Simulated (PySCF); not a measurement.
# C₇H₁₁N: a tour of settings, part 2 of 3

PySCF 2.14.0. Atoms count from 0. Earlier steps stand in the parts before.

## 3. Indirect couplings: PW91/6-31++G**

What the job is given:

```
{"job": {"kind": "j", "xc": "PW91", "basis": "6-31++G**", "scf": {"aux": "def2-qzvpp-jkfit", "conv": 1e-07}}, "charge": 0, "multiplicity": 1}
C     -3.327209    -0.582127     0.348725
C     -2.126965    -0.004032     0.327617
C     -0.899236    -0.752849     0.282853
C      0.362905    -0.277219     0.225700
C      1.464168    -1.217835     0.129553
C      2.730754    -0.904461    -0.127839
C      0.696531     1.192752     0.224908
N      1.102253     1.613449    -1.114570
H     -3.436987    -1.654221     0.338903
H     -4.236803    -0.007246     0.374795
H     -2.065837     1.075624     0.333327
H     -1.031213    -1.829024     0.280300
H      1.190180    -2.257574     0.265199
H      3.042426     0.108710    -0.308089
H      3.491104    -1.664102    -0.195021
H      1.546178     1.364460     0.893986
H     -0.152690     1.772071     0.618215
H      1.282723     2.611903    -1.128938
H      0.357914     1.420972    -1.777086
```

With the program's defaults for keys left out, this is: PW91/6-31++G** indirect spin-spin coupling, non-relativistic, gas phase.

Standard output:

```text
final grid: 148544 points
cycle   1  E = -327.8037283854  dE =  7.582e-01  |g| = 6.527e-01  |ddm| = 2.576e+01
cycle   2  E = -327.6358996177  dE =  1.678e-01  |g| = 1.031e+00  |ddm| = 5.751e+01
cycle   3  E = -327.9177975865  dE = -2.819e-01  |g| = 1.764e-01  |ddm| = 4.349e+01
cycle   4  E = -327.9237888919  dE = -5.991e-03  |g| = 8.500e-02  |ddm| = 1.856e+00
cycle   5  E = -327.9255141204  dE = -1.725e-03  |g| = 4.501e-02  |ddm| = 6.273e-01
cycle   6  E = -327.9261353418  dE = -6.212e-04  |g| = 6.788e-03  |ddm| = 5.008e-01
cycle   7  E = -327.9261450824  dE = -9.741e-06  |g| = 2.822e-03  |ddm| = 7.974e-02
cycle   8  E = -327.9261470241  dE = -1.942e-06  |g| = 9.973e-04  |ddm| = 2.011e-02
cycle   9  E = -327.9261472654  dE = -2.413e-07  |g| = 3.228e-04  |ddm| = 9.226e-03
cycle  10  E = -327.9261472862  dE = -2.076e-08  |g| = 1.629e-04  |ddm| = 4.845e-03
converged SCF energy = -327.9261472862

Indirect spin-spin couplings (Hz)
  i      j    bonds     total        FC       PSO       DSO        SD
  0 C    1 C    1     84.793    92.197    -7.552     0.148         -
  0 C    2 C    2     -0.731    -0.765     0.068    -0.034         -
  0 C    3 C    3      8.532     7.976     0.626    -0.070         -
  0 C    4 C    4     -1.873    -1.848     0.019    -0.043         -
  0 C    5 C    5      2.154     2.263    -0.061    -0.048         -
  0 C    6 C    4     -0.723    -0.713     0.034    -0.043         -
  0 C    7 N    5     -0.723    -0.706    -0.012     0.016    -0.021
  0 C    8 H    1    164.964   164.124     0.230     0.610         -
  0 C    9 H    1    166.177   165.313     0.294     0.570         -
  0 C   10 H    2     -0.901     0.731    -1.135    -0.498         -
  0 C   11 H    3      5.359     5.589    -0.245     0.015         -
  0 C   12 H    5      0.410     0.428     0.092    -0.110         -
  0 C   13 H    6     -1.132    -1.049     0.099    -0.182         -
  0 C   14 H    6     -1.114    -1.030     0.087    -0.172         -
  0 C   15 H    5      0.927     0.995     0.187    -0.255         -
  0 C   17 H    6      0.258     0.318     0.144    -0.203         -
  1 C    2 C    1     72.001    74.683    -2.921     0.240         -
  1 C    3 C    2     -0.784    -0.798     0.015    -0.001         -
  1 C    4 C    3      5.301     5.195     0.157    -0.051         -
  1 C    5 C    4     -0.982    -0.924    -0.004    -0.055         -
  1 C    6 C    3      3.520     3.628    -0.149     0.040         -
  1 C    7 N    4      0.547     0.545    -0.014     0.002     0.013
  1 C    8 H    2     -2.404    -0.626    -1.277    -0.500         -
  1 C    9 H    2     -1.831    -0.156    -1.156    -0.519         -
  1 C   10 H    1    157.971   156.841     0.189     0.941         -
  1 C   11 H    2      2.382     3.067    -0.483    -0.201         -
  1 C   12 H    4     -0.463    -0.419     0.138    -0.182         -
  1 C   13 H    5      0.736     0.799     0.109    -0.172         -
  1 C   14 H    5      1.107     1.186     0.141    -0.220         -
  1 C   15 H    4     -0.314    -0.205     0.095    -0.203         -
  1 C   16 H    4      0.219     0.164    -0.345     0.400         -
  1 C   17 H    5     -0.302    -0.241     0.096    -0.157         -
  1 C   18 H    5      0.171     0.110    -0.141     0.201         -
  2 C    3 C    1     93.579   100.487    -7.168     0.260         -
  2 C    4 C    2      0.203     0.263    -0.072     0.011         -
  2 C    5 C    3      7.998     7.546     0.529    -0.078         -
  2 C    6 C    2      0.945     1.074    -0.133     0.004         -
  2 C    7 N    3     -1.518    -1.459    -0.049     0.012    -0.023
  2 C    8 H    3      7.404     7.535    -0.186     0.055         -
  2 C    9 H    3     10.891    11.135     0.219    -0.463         -
  2 C   10 H    2      3.137     3.758    -0.404    -0.217         -
  2 C   11 H    1    158.674   157.521     0.135     1.018         -
  2 C   12 H    3      4.776     4.920    -0.294     0.149         -
  2 C   13 H    4     -1.872    -1.884     0.287    -0.276         -
  2 C   14 H    4     -1.412    -1.431     0.309    -0.290         -
  2 C   15 H    3      4.237     4.383     0.203    -0.350         -
  2 C   16 H    3      2.393     2.605    -0.336     0.124         -
  2 C   17 H    4      0.510     0.605     0.266    -0.361         -
  3 C    4 C    1     69.196    71.672    -2.754     0.279         -
  3 C    5 C    2     -1.510    -1.631     0.138    -0.018         -
  3 C    6 C    1     56.275    57.051    -1.064     0.287         -
  3 C    7 N    2     -0.181    -0.394     0.153    -0.019     0.079
  3 C    8 H    4     -1.912    -1.979     0.269    -0.201         -
  3 C    9 H    4     -0.859    -0.864     0.286    -0.281         -
  3 C   10 H    3      2.491     2.711    -0.289     0.070         -
  3 C   11 H    2     -1.570    -0.023    -1.326    -0.220         -
  3 C   12 H    2      2.826     3.443    -0.500    -0.117         -
  3 C   13 H    3      5.744     5.840    -0.170     0.074         -
  3 C   14 H    3      9.585     9.821     0.182    -0.418         -
  3 C   15 H    2     -5.740    -5.700    -0.117     0.077         -
  3 C   16 H    2     -1.628    -1.422    -0.256     0.049         -
  3 C   17 H    3      7.743     7.928     0.301    -0.487         -
  3 C   18 H    3      1.643     1.530    -0.082     0.195         -
  4 C    5 C    1     85.211    92.716    -7.671     0.165         -
  4 C    6 C    2      1.190     1.292    -0.123     0.021         -
  4 C    7 N    3     -0.329    -0.334     0.009    -0.003    -0.001
  4 C    8 H    5      0.930     0.951     0.055    -0.075         -
  4 C    9 H    5      1.151     1.217     0.145    -0.211         -
  4 C   10 H    4     -0.556    -0.506     0.184    -0.235         -
  4 C   11 H    3      7.341     7.420    -0.267     0.188         -
  4 C   12 H    1    158.771   157.630     0.188     0.952         -
  4 C   13 H    2     -2.882    -1.146    -1.307    -0.429         -
  4 C   14 H    2     -1.890    -0.200    -1.211    -0.479         -
  4 C   15 H    3      2.414     2.495    -0.192     0.110         -
  4 C   16 H    3      5.043     5.208     0.219    -0.384         -
  4 C   17 H    4     -0.273    -0.112     0.222    -0.383         -
  5 C    6 C    3      1.734     1.759    -0.046     0.022         -
  5 C    7 N    4     -0.892    -0.895    -0.001    -0.011     0.015
  5 C    8 H    6     -1.148    -1.080     0.077    -0.145         -
  5 C    9 H    6     -1.176    -1.086     0.101    -0.190         -
  5 C   10 H    5      0.258     0.313     0.147    -0.203         -
  5 C   11 H    4     -1.154    -1.173     0.270    -0.252         -
  5 C   12 H    2     -1.745    -0.103    -1.156    -0.487         -
  5 C   13 H    1    169.256   168.496     0.049     0.711         -
  5 C   14 H    1    163.580   162.700     0.262     0.619         -
  5 C   15 H    4     -0.312    -0.305    -0.239     0.232         -
  5 C   16 H    4     -0.503    -0.354     0.196    -0.345         -
  5 C   17 H    5     -0.293    -0.189     0.137    -0.241         -
  6 C    7 N    1     -8.136    -7.259    -0.198    -0.085    -0.593
  6 C    8 H    5      0.541     0.613     0.121    -0.194         -
  6 C    9 H    5      0.318     0.368     0.094    -0.144         -
  6 C   11 H    3      5.889     6.080     0.226    -0.417         -
  6 C   12 H    3      3.541     3.712     0.239    -0.409         -
  6 C   14 H    4     -0.409    -0.297     0.194    -0.307         -
  6 C   15 H    1    153.816   152.461     0.338     1.018         -
  6 C   16 H    1    146.325   144.854     0.442     1.029         -
  6 C   17 H    2     -0.143    -0.170     0.360    -0.333         -
  6 C   18 H    2     -1.327    -1.411     0.370    -0.286         -
  7 N    8 H    6      0.346     0.329    -0.050     0.068    -0.001
  7 N    9 H    6      0.385     0.362    -0.039     0.055     0.007
  7 N   11 H    4      0.542     0.517    -0.098     0.115     0.007
  7 N   12 H    4      0.331     0.289    -0.091     0.125     0.008
  7 N   14 H    5     -0.406    -0.429    -0.060     0.088    -0.004
  7 N   15 H    2     -1.389    -1.219    -0.217     0.054    -0.007
  7 N   16 H    2     -0.412    -0.370    -0.180     0.104     0.034
  7 N   17 H    1    -65.925   -63.109    -2.340    -0.275    -0.201
  7 N   18 H    1    -68.092   -65.394    -2.214    -0.295    -0.189
  8 H    9 H    2     -1.895    -1.103     2.773    -3.565         -
  8 H   10 H    3     13.363    14.911     1.697    -3.245         -
  8 H   11 H    4     -0.309    -0.816    -1.105     1.612         -
  8 H   12 H    6     -0.168    -0.220    -0.052     0.104         -
  8 H   13 H    7      0.322     0.537     0.423    -0.638         -
  8 H   14 H    7      0.394     0.557     0.314    -0.477         -
  8 H   15 H    6     -0.683    -0.381     0.629    -0.930         -
  8 H   16 H    6     -0.261     0.013     0.517    -0.791         -
  8 H   17 H    7     -0.427    -0.146     0.597    -0.878         -
  9 H   10 H    3      9.281     9.722     0.109    -0.550         -
  9 H   11 H    4     -1.306    -0.665     1.033    -1.674         -
  9 H   12 H    6     -0.474    -0.233     0.527    -0.768         -
  9 H   13 H    7      0.356     0.579     0.442    -0.665         -
  9 H   14 H    7      0.397     0.636     0.458    -0.697         -
  9 H   15 H    6     -0.758    -0.488     0.579    -0.848         -
  9 H   17 H    7     -0.349    -0.163     0.395    -0.581         -
 10 H   11 H    3      8.904    10.017     1.743    -2.856         -
 10 H   12 H    5     -0.232     0.108     0.791    -1.131         -
 10 H   13 H    6     -0.268    -0.123     0.401    -0.546         -
 10 H   14 H    6     -0.449    -0.166     0.630    -0.913         -
 10 H   16 H    5      0.441    -0.646    -2.533     3.621         -
 10 H   18 H    6      0.372     0.008    -0.803     1.167         -
 11 H   13 H    5      0.275     0.659     0.808    -1.192         -
 11 H   14 H    5      0.600     0.814     0.518    -0.733         -
 11 H   15 H    4     -0.993    -0.466     1.076    -1.603         -
 11 H   16 H    4     -1.034    -0.433     1.010    -1.611         -
 11 H   17 H    5     -0.156     0.333     1.100    -1.589         -
 12 H   13 H    3     14.161    15.669     1.635    -3.143         -
 12 H   14 H    3     10.067    10.499     0.090    -0.523         -
 12 H   15 H    4     -0.799    -0.292     0.943    -1.451         -
 12 H   16 H    4      0.830     1.352     1.146    -1.669         -
 12 H   17 H    5     -0.557    -0.010     1.193    -1.741         -
 12 H   18 H    5     -0.309     0.013     0.686    -1.009         -
 13 H   14 H    2     -2.215    -1.470     2.617    -3.362         -
 13 H   15 H    5      0.641    -0.119    -1.713     2.473         -
 13 H   16 H    5     -0.290     0.040     0.781    -1.111         -
 13 H   18 H    6     -0.307    -0.061     0.525    -0.771         -
 14 H   15 H    5     -0.171     0.159     0.570    -0.900         -
 14 H   16 H    5     -0.600    -0.100     1.036    -1.536         -
 14 H   17 H    6     -0.344     0.050     0.870    -1.265         -
 14 H   18 H    6     -0.379    -0.004     0.786    -1.161         -
 15 H   16 H    2    -10.963   -10.648     1.410    -1.726         -
 15 H   17 H    3      1.174     1.283     0.531    -0.640         -
 15 H   18 H    3     12.846    13.901     2.460    -3.514         -
 16 H   17 H    3      2.457     2.588     0.389    -0.520         -
 16 H   18 H    3      1.416     1.630     0.556    -0.770         -
 17 H   18 H    2     -8.039    -7.751     4.043    -4.332         -
```

Run time: 39 s. Hardware: 1 thread of Intel Xeon Platinum 8488C, shared host; peak memory 0.65 GiB.

The basis is not made for couplings: without tight functions at the nuclei these values are rough.

A choice of the couplings up to four bonds, sorted by the number of bonds, with means over like pairs; isotopes 13C, 1H, 15N:

```
   pair  bonds  J (Hz)  Fermi contact (Hz)  dihedral (°)
 C5–H13      1   169.3               168.5             –
  C0–H9      1   166.2               165.3             –
  C0–H8      1   165.0               164.1             –
 C5–H14      1   163.6               162.7             –
 C4–H12      1   158.8               157.6             –
 C2–H11      1   158.7               157.5             –
 C1–H10      1   158.0               156.8             –
 C6–H15      1   150.1               148.7             –
  C2–C3      1    93.6               100.5             –
H15–H16      2   -11.0               -10.6             –
H17–H18      2    -8.0                -7.8             –
 C3–H15      2    -3.7                -3.6             –
 C2–H10      2     3.1                 3.8             –
 C4–H13      2    -2.9                -1.1             –
 C3–H12      2     2.8                 3.4             –
  C1–H8      2    -2.4                -0.6             –
 C1–H11      2     2.4                 3.1             –
H13–H14      2    -2.2                -1.5             –
H12–H13      3    14.2                15.7           178
 H8–H10      3    13.4                14.9           180
  C2–H9      3    10.9                11.1          -180
H12–H14      3    10.1                10.5            -1
 C3–H14      3     9.6                 9.8          -179
 H9–H10      3     9.3                 9.7             0
H10–H11      3     8.9                10.0           180
  C0–C3      3     8.5                 8.0           178
  C2–C5      3     8.0                 7.5           170
  C3–H8      4    -1.9                -2.0             –
  C0–C4      4    -1.9                -1.8             –
 C2–H13      4    -1.9                -1.9             –
 C2–H14      4    -1.4                -1.4             –
 H9–H11      4    -1.3                -0.7             –
 C5–H11      4    -1.2                -1.2             –
H11–H15      4    -1.0                -0.4             –
```

The spin-dipole term was solved for some atoms only; pairs without it lack that part.

Quadrupole couplings from the field gradients of the same density:

```
atom  isotope  eQq/h (MHz)     η
  N7      14N       -4.645  0.17
```

(Continued in part 3 of 3.)
